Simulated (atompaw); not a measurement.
# Indium: generating and testing a PAW (atompaw) potential

Do these settings give a usable potential? It is generated, then checked for scattering, ghosts and hardness.

Method: atompaw 4.2.0.5, PBEsol, scalar-relativistic.

**1. Settings**

Typed settings, in words:

| Property | Result |
| --- | --- |
| element | indium (In, Z = 49) |
| type | PAW |
| frozen core | [Kr] |
| valence charge | 13 |
| reference configuration | 4d10 5s0 5p0 (charge +3) |
| partial waves | 5s (bound, empty): rc 1.65 bohr; 5s channel at 0.15 Ry: rc 1.65 bohr; 5p (bound, empty): rc 2.15 bohr; 5p channel at -1.4 Ry: rc 2.15 bohr; 4d (bound): rc 2.15 bohr; 4d channel at -2.1 Ry: rc 2.15 bohr |
| local potential | bessel scheme, radius 2.05 bohr |
| core correction | smooth core density matched at 1.50 bohr |
| augmentation charge | sinc compensation charge, radius 1.70 bohr; PAW radius 2.15 bohr; waves and projectors: custom polynom2 7 10 vanderbiltortho |

**2. Generating the potential**

Input file In.input:

```
In 49
GGA-PBESOL scalarrelativistic loggrid 1500 logderivrange -6 5 276
5 5 4 0 0 0
5 0 0
5 1 0
0 0 0
c
c
c
c
v
c
c
c
v
c
v
2
2.15 1.70 2.05 1.50
y
0.15
n
y
-1.4
n
y
-2.1
n
custom polynom2 7 10 vanderbiltortho sinc
bessel
1.65
1.65
2.15
2.15
2.15
2.15
PWSCFOUT
UPFDX 0.0125d0 UPFXMIN -7.d0 UPFZMESH 49.d0
END
```

Command:

```bash
$ atompaw < In.input > In.log
```

What the program wrote to the file In (summary file):

```text
 Completed calculations for In (AE)

 Exchange-correlation type: GGA, Perdew-Burke-Ernzerhof modified (PBEsol)

 Radial integration grid is logarithmic 
 r0 =   1.7725997E-04 h =   8.6857385E-03   n =      1500 rmax =   8.0000000E+01

 Scalar relativistic calculation

 AEatom converged in  22 iterations
   nz     =  49.00
   delta  =       5.427914398061E-15

 All Electron Orbital energies:         
  n  l      occupancy      energy
  1  0      2.0000000E+00 -2.0410194E+03
  2  0      2.0000000E+00 -3.0746675E+02
  3  0      2.0000000E+00 -6.0092009E+01
  4  0      2.0000000E+00 -1.0962509E+01
  5  0      0.0000000E+00 -2.4209366E+00
  2  1      6.0000000E+00 -2.7623986E+02
  3  1      6.0000000E+00 -4.9867160E+01
  4  1      6.0000000E+00 -7.9126320E+00
  5  1      0.0000000E+00 -1.7988117E+00
  3  2      1.0000000E+01 -3.3980509E+01
  4  2      1.0000000E+01 -3.5184759E+00

 Total energy
   Total                    :   -11754.03012998057784

 ---
 Completed calculations for In (SC)

 Exchange-correlation type: GGA, Perdew-Burke-Ernzerhof modified (PBEsol)

 Radial integration grid is logarithmic 
 r0 =   1.7725997E-04 h =   8.6857385E-03   n =      1500 rmax =   8.0000000E+01

 Scalar relativistic calculation

 SCatom converged in   3 iterations
   nz     =  49.00
   delta  =       1.133142794003E-17

 Valence Electron Orbital energies:         
  n  l      occupancy      energy
   5  0      0.0000000E+00 -2.4209366E+00
   5  1      0.0000000E+00 -1.7988117E+00
   4  2      1.0000000E+01 -3.5184759E+00

 Total energy
   Total                    :   -11754.03012998071608
   Valence                  :     -401.26292536298968

 PAW parameters: 
       lmax =            2
         rc =    2.1569160755190584     
        irc =         1084
   rc_shape =    1.7059852426837414     
    rc_vloc =    2.0652413963048324     
    rc_core =    1.5106333872581097     
   Vloc: truncated form - Vps(r)=A.sin(qr)/r for r<rc
   Projector type: improved polynomial pseudization + Vanderbilt ortho.
   Sinc^2 compensation charge shape zeroed at   1.7060E+00

 Number of basis functions     6
 No.   n  nodes  l      Energy         Cp coeff         Occ
  1    5    4    0   -0.2420937E+01  0.3425916E+01  0.0000000E+00
  2  999    5    0    0.1500000E+00  0.5179418E+00  0.0000000E+00
  3    5    3    1   -0.1798812E+01 -0.1242175E+06  0.0000000E+00
  4  999    4    1   -0.1400000E+01 -0.4683298E+05  0.0000000E+00
  5    4    1    2   -0.3518476E+01  0.7499668E+01  0.1000000E+02
  6  999    2    2   -0.2100000E+01  0.3290265E+02  0.0000000E+00

 Eigenvalues of overlap operator (in the basis of projectors):
    1        1.02002779E-01
    2        7.51464571E-01
    3        3.77443495E+00
    4        4.12760217E+01
    5        5.58876714E+01
    6        3.19562772E+06

 Orbital leakage outside PAW augmentation regions
   orb  is_core?  %out_of_sphere
   1 0    T           0.00
   2 0    T          -0.00
   3 0    T           0.00
   4 0    T           0.07
   5 0    F          49.88
   2 1    T           0.00
   3 1    T           0.00
   4 1    T           0.29
   5 1    F          68.69
   3 2    T           0.00
   4 2    F           3.78

 Summary of PAW energies
   Total valence energy     :   -401.26298019830074
   Smooth energy            :     36.69520787772044
   One center               :   -437.95818807602120
   Smooth kinetic           :     15.76548618021438
   Vloc energy              :      4.75619216477902
   Smooth exch-corr         :     -8.25078989905093
   One-center xc            :   -303.89688273335133
```

Wall time 1.9 s (1 thread of Intel Xeon Platinum 8488C, shared host).

All-electron and pseudo partial waves u(r) = r·R(r), from the program's wave files:

| r (bohr) | 5p AE | 5p PS |
| --- | --- | --- |
| 0.083 | -0.1297 | 0.0005 |
| 0.165 | 0.0999 | 0.0022 |
| 0.248 | 0.2177 | 0.0053 |
| 0.331 | 0.1435 | 0.0102 |
| 0.413 | -0.0152 | 0.0174 |
| 0.496 | -0.1735 | 0.0277 |
| 0.579 | -0.2859 | 0.0415 |
| 0.662 | -0.3405 | 0.0595 |
| 0.744 | -0.3422 | 0.0817 |
| 0.827 | -0.3025 | 0.1091 |
| 0.910 | -0.2337 | 0.1415 |
| 0.992 | -0.1479 | 0.1782 |
| 1.075 | -0.0519 | 0.2195 |
| 1.158 | 0.0469 | 0.2644 |
| 1.240 | 0.1427 | 0.3113 |
| 1.323 | 0.2347 | 0.3602 |
| 1.406 | 0.3199 | 0.4094 |
| 1.488 | 0.3958 | 0.4570 |
| 1.571 | 0.4640 | 0.5033 |
| 1.654 | 0.5231 | 0.5464 |
| 1.737 | 0.5733 | 0.5858 |
| 1.819 | 0.6145 | 0.6202 |
| 1.902 | 0.6480 | 0.6501 |
| 1.985 | 0.6740 | 0.6744 |
| 2.067 | 0.6928 | 0.6928 |
| 2.150 | 0.7055 | 0.7055 |

**3. Scattering by logarithmic derivatives**

Taken from the files of the generation run. The phase is arctan(r·u′/u) with u = r·R, unwrapped, with energies in Ry. A pole is an energy at which the radial function vanishes at the test radius. The pseudo phase is shifted by a multiple of π to meet the all-electron one at the reference energy. Levels narrower than the energy grid can be missing from the poles. The last column is the largest difference on the grid between −1 and +1 Ry.

| channel | radius (bohr) | reference (Ry) | poles AE | poles PS | window around the reference with phases within 0.05 rad (Ry) | largest difference near zero (rad) |
| --- | --- | --- | --- | --- | --- | --- |
| s | 2.16 | -2.42 | 0.86 | 0.86 | the whole range | 0.000 |
| p | 2.16 | -1.80 | 2.56 | 2.46 | the whole range | 0.002 |
| d | 2.16 | -3.52 | -3.21 | -3.21 | below 0.1 | 0.254 |

Phases (rad) along the scan:

| E (Ry) | d AE | d PS | s AE | s PS |
| --- | --- | --- | --- | --- |
| -6.00 | 1.322 | 1.324 | 1.279 | 1.280 |
| -5.52 | 1.297 | 1.300 | 1.248 | 1.249 |
| -5.04 | 1.259 | 1.262 | 1.206 | 1.206 |
| -4.56 | 1.189 | 1.192 | 1.145 | 1.146 |
| -4.08 | 0.971 | 0.974 | 1.052 | 1.052 |
| -3.60 | -0.972 | -0.972 | 0.888 | 0.888 |
| -3.12 | -1.612 | -1.612 | 0.559 | 0.559 |
| -2.64 | -1.735 | -1.735 | -0.093 | -0.093 |
| -2.16 | -1.805 | -1.805 | -0.776 | -0.776 |
| -1.68 | -1.867 | -1.867 | -1.132 | -1.132 |
| -1.20 | -1.939 | -1.937 | -1.309 | -1.309 |
| -0.72 | -2.036 | -2.030 | -1.410 | -1.410 |
| -0.24 | -2.191 | -2.170 | -1.476 | -1.476 |
| 0.24 | -2.475 | -2.405 | -1.524 | -1.524 |
| 0.72 | -3.018 | -2.827 | -1.561 | -1.561 |
| 1.20 | -3.696 | -3.425 | -1.593 | -1.593 |
| 1.68 | -4.118 | -3.905 | -1.620 | -1.620 |
| 2.16 | -4.334 | -4.178 | -1.647 | -1.647 |
| 2.64 | -4.456 | -4.333 | -1.673 | -1.673 |
| 3.12 | -4.534 | -4.429 | -1.700 | -1.700 |
| 3.60 | -4.588 | -4.494 | -1.731 | -1.731 |
| 4.08 | -4.629 | -4.541 | -1.767 | -1.768 |
| 4.56 | -4.662 | -4.576 | -1.812 | -1.814 |

**4. Cutoff and ghost test in a Bessel basis**

This step uses the generator's waves and projectors in a separate script. Basis: spherical Bessel functions vanishing at 20 bohr, q² up to the cutoff; potential fixed at the reference.

All-electron valence levels (Ry): 5s -2.4209, 5p -1.7988, 4d -3.5185. The lowest levels of each channel (Ry) by cutoff; the last column sums, over occupied levels, occupation times the distance from the level at 400 Ry. A positive value at high cutoff is not a bound level.

| cutoff (Ry) | s #1 | s #2 | p #1 | p #2 | d #1 | f #1 | Σ f·Δε (mRy) |
| --- | --- | --- | --- | --- | --- | --- | --- |
| 8 | -4.5877 | -2.1001 | -10.4692 | -1.6565 | -2.7243 | -0.6374 | 7942.2 |
| 12 | -7.1991 | -2.3804 | -21.5979 | -1.7890 | -3.3986 | -0.6390 | 1199.3 |
| 15 | -7.9852 | -2.4088 | -22.3145 | -1.7980 | -3.4825 | -0.6392 | 359.8 |
| 21 | -8.5427 | -2.4207 | -22.3310 | -1.7988 | -3.5179 | -0.6392 | 5.6 |
| 25 | -8.5587 | -2.4209 | -22.3346 | -1.7988 | -3.5183 | -0.6392 | 1.5 |
| 35 | -8.5618 | -2.4209 | -22.3364 | -1.7988 | -3.5184 | -0.6392 | 1.2 |
| 40 | -8.5630 | -2.4209 | -22.3369 | -1.7988 | -3.5184 | -0.6392 | 1.2 |
| 50 | -8.5632 | -2.4209 | -22.3387 | -1.7988 | -3.5184 | -0.6392 | 1.2 |
| 55 | -8.5634 | -2.4209 | -22.3408 | -1.7988 | -3.5184 | -0.6392 | 1.0 |
| 70 | -8.5636 | -2.4209 | -22.3426 | -1.7988 | -3.5184 | -0.6392 | 0.4 |
| 400 | -8.5640 | -2.4209 | -22.3454 | -1.7988 | -3.5185 | -0.6392 | 0.0 |

The sum stays within 10 mRy from 21 Ry and within 1 mRy from 55 Ry. The sum leaves out empty levels, which can need more. Ghost test: ghost states, bound below the all-electron valence or empty levels of the same l: p at -304.0 eV, s at -116.5 eV.

**5. Results**

| quantity | value |
| --- | --- |
| cutoffs for 10 and 1 mRy, occupied levels | 21 Ry and 55 Ry |
| bound ghosts | p at -304.02 eV, s at -116.52 eV |
| largest phase difference near zero energy, channels read | 0.254 rad |
| lowest eigenvalue of the overlap (Bessel basis) | 0.266 (s) |
| share of valence orbitals outside the PAW sphere | 5s 50 %, 5p 69 %, 4d 4 % |
| UPF file | written |

In words: It has a bound ghost (p, s), a state that the atom doesn't have, and that rules the file out. By its cutoff, 21 Ry for the looser tolerance, it is soft on the atom at that tolerance. The tighter tolerance needs 55 Ry, and converged work needs a cutoff nearer that. Near zero energy the largest phase difference among the channels read is 0.25 rad, in the d channel.
